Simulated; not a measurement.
# H5O3Sn with multiplicity 2: reaction (atom abstraction by a radical), part 2 of 3

How high is the barrier for the reaction (atom abstraction by a radical)? Relax the two ends, then run a nudged elastic band between them. Meant to form: H2–O8; to break: Sn1–H2. The start is a guess near the saddle point, from which both ends are pulled out.

UHF/def2-SVP.

## (6) The output, continued: pulled along the bonds that form and break, towards end B

Output, continued:

```text
mean field -11990.55610018 eV, -440.6448091906 hartree, gradient 8.9e-5 eV, S^2 0.761966; 0 other end points of the search recorded, 0 dependent functions left out
the calculation of the forces begins
reference -11990.55610018 eV, -440.6448091906 hartree; 26, 25 occupied and 67, 68 virtual orbitals, 1068 factors
relax step  15: F+E_penalty+E_count = -11990.55610018 eV  Δ(F+E_penalty+E_count) = -9.145e-3 eV  max|allowed force component| = 1.136e0 eV/Å  E_restraint = 0.02539994 eV  max|allowed force component, restraints' pulls added| = 1.618e-1 eV/Å  Δτ_max = 0.0973 Å  (41 SCF iters, accepted)
  distance H 1 - O 7 = 0.9693 Å
  distance Sn 0 - H 1 = 2.9461 Å
these checks for a lower state are left out or cut short: starts, cluster_reference, orbital_swaps, neighbouring_geometries, increment
1068 factors; integrals over basis functions are off by at most 1.1e-3 eV
mean field -11990.55247273 eV, -440.6446758846 hartree, gradient 1.4e-5 eV, S^2 0.762066; 0 other end points of the search recorded, 0 dependent functions left out
the calculation of the forces begins
reference -11990.55247273 eV, -440.6446758846 hartree; 26, 25 occupied and 67, 68 virtual orbitals, 1068 factors
relax step  16: F+E_penalty+E_count = -11990.55247273 eV  Δ(F+E_penalty+E_count) = +3.627e-3 eV  max|allowed force component| = 1.778e0 eV/Å  E_restraint = 0.01343112 eV  max|allowed force component, restraints' pulls added| = 9.644e-1 eV/Å  Δτ_max = 0.0966 Å  (45 SCF iters, accepted)
  distance H 1 - O 7 = 0.9811 Å
  distance Sn 0 - H 1 = 2.9476 Å
these checks for a lower state are left out or cut short: starts, cluster_reference, orbital_swaps, neighbouring_geometries, increment
1068 factors; integrals over basis functions are off by at most 1.1e-3 eV
mean field -11990.57404662 eV, -440.6454687103 hartree, gradient 8.6e-5 eV, S^2 0.761838; 0 other end points of the search recorded, 0 dependent functions left out
the calculation of the forces begins
reference -11990.57404662 eV, -440.6454687103 hartree; 26, 25 occupied and 67, 68 virtual orbitals, 1068 factors
relax step  17: F+E_penalty+E_count = -11990.57404662 eV  Δ(F+E_penalty+E_count) = -2.157e-2 eV  max|allowed force component| = 1.585e0 eV/Å  E_restraint = 0.01772788 eV  max|allowed force component, restraints' pulls added| = 6.190e-1 eV/Å  Δτ_max = 0.1499 Å  (42 SCF iters, accepted)
  distance H 1 - O 7 = 0.9763 Å
  distance Sn 0 - H 1 = 2.9467 Å
these checks for a lower state are left out or cut short: starts, cluster_reference, orbital_swaps, neighbouring_geometries, increment
1068 factors; integrals over basis functions are off by at most 1.0e-3 eV
mean field -11990.59991781 eV, -440.6464194590 hartree, gradient 9.0e-5 eV, S^2 0.761810; 0 other end points of the search recorded, 0 dependent functions left out
the calculation of the forces begins
reference -11990.59991781 eV, -440.6464194590 hartree; 26, 25 occupied and 67, 68 virtual orbitals, 1068 factors
relax step  18: F+E_penalty+E_count = -11990.59991781 eV  Δ(F+E_penalty+E_count) = -2.587e-2 eV  max|allowed force component| = 1.146e0 eV/Å  E_restraint = 0.02842343 eV  max|allowed force component, restraints' pulls added| = 4.305e-1 eV/Å  Δτ_max = 0.1996 Å  (41 SCF iters, accepted)
  distance H 1 - O 7 = 0.9675 Å
  distance Sn 0 - H 1 = 2.9494 Å
these checks for a lower state are left out or cut short: starts, cluster_reference, orbital_swaps, neighbouring_geometries, increment
1068 factors; integrals over basis functions are off by at most 1.2e-3 eV
mean field evaluation 160: about -11990.3962 eV, gradient 2.4e-1 eV
mean field -11990.56447356 eV, -440.6451169066 hartree, gradient 8.4e-5 eV, S^2 0.761161; 0 other end points of the search recorded, 0 dependent functions left out
the calculation of the forces begins
reference -11990.56447356 eV, -440.6451169066 hartree; 26, 25 occupied and 67, 68 virtual orbitals, 1068 factors
relax step  19: F+E_penalty+E_count = -11990.56447356 eV  Δ(F+E_penalty+E_count) = +3.544e-2 eV  max|allowed force component| = 2.345e0 eV/Å  E_restraint = 0.00629188 eV  max|allowed force component, restraints' pulls added| = 1.831e0 eV/Å  Δτ_max = 0.1923 Å  (41 SCF iters, rejected (line search))
  distance H 1 - O 7 = 0.9932 Å
  distance Sn 0 - H 1 = 2.9517 Å
these checks for a lower state are left out or cut short: starts, cluster_reference, orbital_swaps, neighbouring_geometries, increment
1068 factors; integrals over basis functions are off by at most 1.1e-3 eV
mean field -11990.61159813 eV, -440.6468487028 hartree, gradient 8.6e-5 eV, S^2 0.761614; 0 other end points of the search recorded, 0 dependent functions left out
the calculation of the forces begins
reference -11990.61159813 eV, -440.6468487028 hartree; 26, 25 occupied and 67, 68 virtual orbitals, 1068 factors
relax step  20: F+E_penalty+E_count = -11990.61159813 eV  Δ(F+E_penalty+E_count) = -1.168e-2 eV  max|allowed force component| = 1.275e0 eV/Å  E_restraint = 0.02558775 eV  max|allowed force component, restraints' pulls added| = 3.606e-1 eV/Å  Δτ_max = 0.0961 Å  (41 SCF iters, accepted)
  distance H 1 - O 7 = 0.9696 Å
  distance Sn 0 - H 1 = 2.9487 Å
these checks for a lower state are left out or cut short: starts, cluster_reference, orbital_swaps, neighbouring_geometries, increment
1068 factors; integrals over basis functions are off by at most 1.1e-3 eV
mean field -11990.61932028 eV, -440.6471324865 hartree, gradient 8.4e-5 eV, S^2 0.761221; 0 other end points of the search recorded, 0 dependent functions left out
the calculation of the forces begins
reference -11990.61932028 eV, -440.6471324865 hartree; 26, 25 occupied and 67, 68 virtual orbitals, 1068 factors
relax step  21: F+E_penalty+E_count = -11990.61932028 eV  Δ(F+E_penalty+E_count) = -7.722e-3 eV  max|allowed force component| = 1.470e0 eV/Å  E_restraint = 0.02136694 eV  max|allowed force component, restraints' pulls added| = 3.827e-1 eV/Å  Δτ_max = 0.0977 Å  (41 SCF iters, accepted)
  distance H 1 - O 7 = 0.9733 Å
  distance Sn 0 - H 1 = 2.9489 Å
these checks for a lower state are left out or cut short: starts, cluster_reference, orbital_swaps, neighbouring_geometries, increment
1068 factors; integrals over basis functions are off by at most 1.1e-3 eV
mean field -11990.61625020 eV, -440.6470196634 hartree, gradient 8.8e-5 eV, S^2 0.761589; 0 other end points of the search recorded, 0 dependent functions left out
the calculation of the forces begins
reference -11990.61625020 eV, -440.6470196634 hartree; 26, 25 occupied and 67, 68 virtual orbitals, 1068 factors
relax step  22: F+E_penalty+E_count = -11990.61625020 eV  Δ(F+E_penalty+E_count) = +3.070e-3 eV  max|allowed force component| = 1.888e0 eV/Å  E_restraint = 0.01414160 eV  max|allowed force component, restraints' pulls added| = 1.034e0 eV/Å  Δτ_max = 0.1486 Å  (42 SCF iters, accepted)
  distance H 1 - O 7 = 0.9819 Å
  distance Sn 0 - H 1 = 2.9523 Å
these checks for a lower state are left out or cut short: starts, cluster_reference, orbital_swaps, neighbouring_geometries, increment
1068 factors; integrals over basis functions are off by at most 1.1e-3 eV
mean field evaluation 192: about -11990.6413 eV, gradient 1.3e-5 eV
mean field -11990.64125132 eV, -440.6479384376 hartree, gradient 8.6e-5 eV, S^2 0.761078; 0 other end points of the search recorded, 0 dependent functions left out
the calculation of the forces begins
reference -11990.64125132 eV, -440.6479384376 hartree; 26, 25 occupied and 67, 68 virtual orbitals, 1068 factors
relax step  23: F+E_penalty+E_count = -11990.64125132 eV  Δ(F+E_penalty+E_count) = -2.500e-2 eV  max|allowed force component| = 1.371e0 eV/Å  E_restraint = 0.02357211 eV  max|allowed force component, restraints' pulls added| = 2.327e-1 eV/Å  Δτ_max = 0.0944 Å  (42 SCF iters, accepted)
  distance H 1 - O 7 = 0.9713 Å
  distance Sn 0 - H 1 = 2.9487 Å
these checks for a lower state are left out or cut short: starts, cluster_reference, orbital_swaps, neighbouring_geometries, increment
1068 factors; integrals over basis functions are off by at most 1.1e-3 eV
mean field -11990.64517096 eV, -440.6480824814 hartree, gradient 8.2e-5 eV, S^2 0.760853; 0 other end points of the search recorded, 0 dependent functions left out
the calculation of the forces begins
reference -11990.64517096 eV, -440.6480824814 hartree; 26, 25 occupied and 67, 68 virtual orbitals, 1068 factors
relax step  24: F+E_penalty+E_count = -11990.64517096 eV  Δ(F+E_penalty+E_count) = -3.920e-3 eV  max|allowed force component| = 1.329e0 eV/Å  E_restraint = 0.02505574 eV  max|allowed force component, restraints' pulls added| = 1.316e-1 eV/Å  Δτ_max = 0.0988 Å  (40 SCF iters, accepted)
  distance H 1 - O 7 = 0.9698 Å
  distance Sn 0 - H 1 = 2.9475 Å
1068 factors; integrals over basis functions are off by at most 1.1e-3 eV
mean field -11990.64517096 eV, -440.6480824814 hartree, gradient 8.2e-5 eV, S^2 0.760853; 1 other end points of the search recorded, 0 dependent functions left out
the calculation of the forces begins
reference -11990.64517096 eV, -440.6480824814 hartree; 26, 25 occupied and 67, 68 virtual orbitals, 1068 factors
Total energy: -11990.64517096 eV, -440.6480824814 hartree
Atom 0 at    -0.167448     0.539351     0.042625 Å, force     0.013936     0.071211    -0.196330 eV/Å
Atom 1 at    -0.000902     0.109347     2.953843 Å, force     0.275004    -1.329489     0.063461 eV/Å
Atom 2 at     1.458503     0.123298    -0.357196 Å, force     0.051239    -0.011746     0.016559 eV/Å
Atom 3 at    -0.938114     1.490140    -1.497611 Å, force     0.030157     0.010696     0.011934 eV/Å
Atom 4 at    -1.725419     1.087396    -1.831324 Å, force    -0.091969     0.020213    -0.094256 eV/Å
Atom 5 at    -1.329813    -1.052929     0.035585 Å, force     0.043676    -0.009621     0.087204 eV/Å
Atom 6 at    -1.121105    -1.663059     0.726519 Å, force    -0.058529    -0.058878    -0.027012 eV/Å
Atom 7 at     0.194259    -0.828147     2.800291 Å, force    -0.291618     1.280021     0.150633 eV/Å
Atom 8 at    -0.348760    -1.302898     3.414168 Å, force     0.028103     0.027594    -0.012194 eV/Å
Dipole moment:    -0.039366    -0.088561     0.964796 e Å
```

Run time: 40 s. Hardware: 2 threads of Arm Neoverse V1, shared host; peak memory 0.24 GiB.

Step by step:

```tsv
step	energy from step 1 (eV)	largest force component (eV/Å)
1	0.0000	3.1640
2	-0.9302	5.5025
3	-1.3997	5.0142
4	-1.6819	2.0758
5	-2.0345	1.2269
6x	-1.9632	3.2891
7	-2.0978	1.3395
8	-2.1038	1.4018
9	-2.1074	1.5311
10	-2.1336	1.3070
11	-2.1574	1.1429
12	-2.1844	1.0398
13	-2.2133	1.0196
14x	-2.1182	3.0549
15	-2.2224	1.1365
16	-2.2188	1.7783
17	-2.2404	1.5849
18	-2.2663	1.1464
19x	-2.2308	2.3449
20	-2.2779	1.2748
21	-2.2857	1.4701
22	-2.2826	1.8882
23	-2.3076	1.3708
24	-2.3115	1.3295
```

Step 1 is the start. 3 steps were tried and not accepted (marked x). Energies and forces in the table leave out the springs, which the log lists apart; the run stops on the force with the springs' pull added.

After: Bond lengths: Sn1–H3 1.725 Å, Sn1–O4 1.967 Å, O4–H5 0.945 Å, Sn1–O6 1.971 Å, O6–H7 0.945 Å, H2–O8 0.970 Å, O8–H9 0.947 Å. Angles: H3–Sn1–O4 107.7°, H3–Sn1–O6 111.1°, O4–Sn1–O6 99.0°, Sn1–O4–H5 113.4°, Sn1–O6–H7 112.9°, H2–O8–H9 105.5°.

Pairs that crossed the distance rule for bonds on the way: came closer H2–O8; moved apart Sn1–H2.

## (7) End point B

It starts where the restrained run ended.

The input, input.yaml:

```yaml
crystal:
  periodic: [false, false, false]
  atoms:
    - { symbol: Sn, position_ang: [-0.167448, 0.539351, 0.042625] }
    - { symbol: H, position_ang: [-0.000902, 0.109347, 2.953843] }
    - { symbol: H, position_ang: [1.458503, 0.123298, -0.357196] }
    - { symbol: O, position_ang: [-0.938114, 1.49014, -1.497611] }
    - { symbol: H, position_ang: [-1.725419, 1.087396, -1.831324] }
    - { symbol: O, position_ang: [-1.329813, -1.052929, 0.035585] }
    - { symbol: H, position_ang: [-1.121105, -1.663059, 0.726519] }
    - { symbol: O, position_ang: [0.194259, -0.828147, 2.800291] }
    - { symbol: H, position_ang: [-0.34876, -1.302898, 3.414168] }
magnetization:
  spin_polarized: true
  initial_magnetization: 1
basis:
  gaussian: { orbitals: def2-SVP }
hamiltonian:
  xc: hf
relax:
  f_tol: 0.03
  max_steps: 50
```

Started as:

```
dft run input.yaml --threads 2 --pin off --max-ram 3072MiB --backend cpu --events-out ev --progress --plain --runs-dir out
```

Standard output, shortened:

```text
Warning: RAYON_NUM_THREADS=2 ignored (pool sized by the plan → 2); use --threads N
[...]
[... 1 set-up line as earlier in the session ...]
[...]
1067 factors; integrals over basis functions are off by at most 4.2e-4 eV
[...]
mean field -11990.64517301 eV, -440.6480825571 hartree, gradient 1.3e-5 eV, S^2 0.760853; 0 other end points of the search recorded, 0 dependent functions left out
[...]
reference -11990.64517301 eV, -440.6480825571 hartree; 26, 25 occupied and 67, 68 virtual orbitals, 1067 factors
[...]
relax step  14: F+E_penalty+E_count = -11990.79414316 eV  Δ(F+E_penalty+E_count) = +2.464e-2 eV  max|allowed force component| = 1.324e0 eV/Å  Δτ_max = 0.1966 Å  (43 SCF iters, rejected (line search))
[...]
relax step  15: F+E_penalty+E_count = -11990.82589556 eV  Δ(F+E_penalty+E_count) = -7.108e-3 eV  max|allowed force component| = 7.609e-2 eV/Å  Δτ_max = 0.0983 Å  (41 SCF iters, accepted)
[...]
1067 factors; integrals over basis functions are off by at most 3.6e-4 eV
```

## (8) More of the same log: end point B relaxed

The log, continued, shortened:

```text
mean field -11990.82928632 eV, -440.6548485962 hartree, gradient 8.6e-5 eV, S^2 0.761115; 0 other end points of the search recorded, 0 dependent functions left out
[...]
reference -11990.82928632 eV, -440.6548485962 hartree; 26, 25 occupied and 67, 68 virtual orbitals, 1067 factors
[...]
Atom 5 at    -1.605954    -0.740826     0.195593 Å, force    -0.005805     0.001105    -0.000173 eV/Å
Atom 6 at    -1.555830    -1.152238     1.045945 Å, force     0.001375    -0.002044     0.000542 eV/Å
Atom 7 at    -0.043473    -0.779235     2.770554 Å, force    -0.002613     0.002711    -0.000701 eV/Å
Atom 8 at     0.693003    -1.359705     2.898239 Å, force    -0.001107     0.001097    -0.000220 eV/Å
Dipole moment:     0.291520    -0.158693     1.156966 e Å
```

Run time: 41 s. Hardware: 2 threads of Arm Neoverse V1, shared host; peak memory 0.23 GiB.

Relaxation path:

```tsv
step	energy from step 1 (eV)	largest force component (eV/Å)
1	0.0000	1.3294
2	-0.0358	1.5022
3	-0.0786	0.8294
4x	0.0482	3.7342
5	-0.1013	0.2291
6	-0.1072	0.2555
7	-0.1178	0.3999
8	-0.1347	0.2758
9x	-0.1026	1.8528
10	-0.1476	0.1704
11	-0.1577	0.1390
12	-0.1618	0.0882
13	-0.1736	0.2483
14x	-0.1490	1.3236
15	-0.1807	0.0761
16	-0.1841	0.0632
17x	-0.1803	0.5487
18	-0.1865	0.1056
19	-0.1897	0.0422
20	-0.1910	0.2326
21x	-0.1908	0.2519
22	-0.1930	0.0686
23	-0.1937	0.0498
24x	-0.1937	0.1208
25	-0.1939	0.0058
```

Step 1 is the start. 6 steps were tried and not accepted (marked x).

After: Bond lengths: Sn1–H3 1.732 Å, Sn1–O4 1.971 Å, O4–H5 0.946 Å, Sn1–O6 1.970 Å, O6–H7 0.946 Å, H2–O8 0.946 Å, O8–H9 0.946 Å. Angles: H3–Sn1–O4 106.4°, H3–Sn1–O6 111.2°, O4–Sn1–O6 100.0°, Sn1–O4–H5 115.6°, Sn1–O6–H7 113.2°, H2–O8–H9 105.9°.

(Continued in part 3 of 3.)
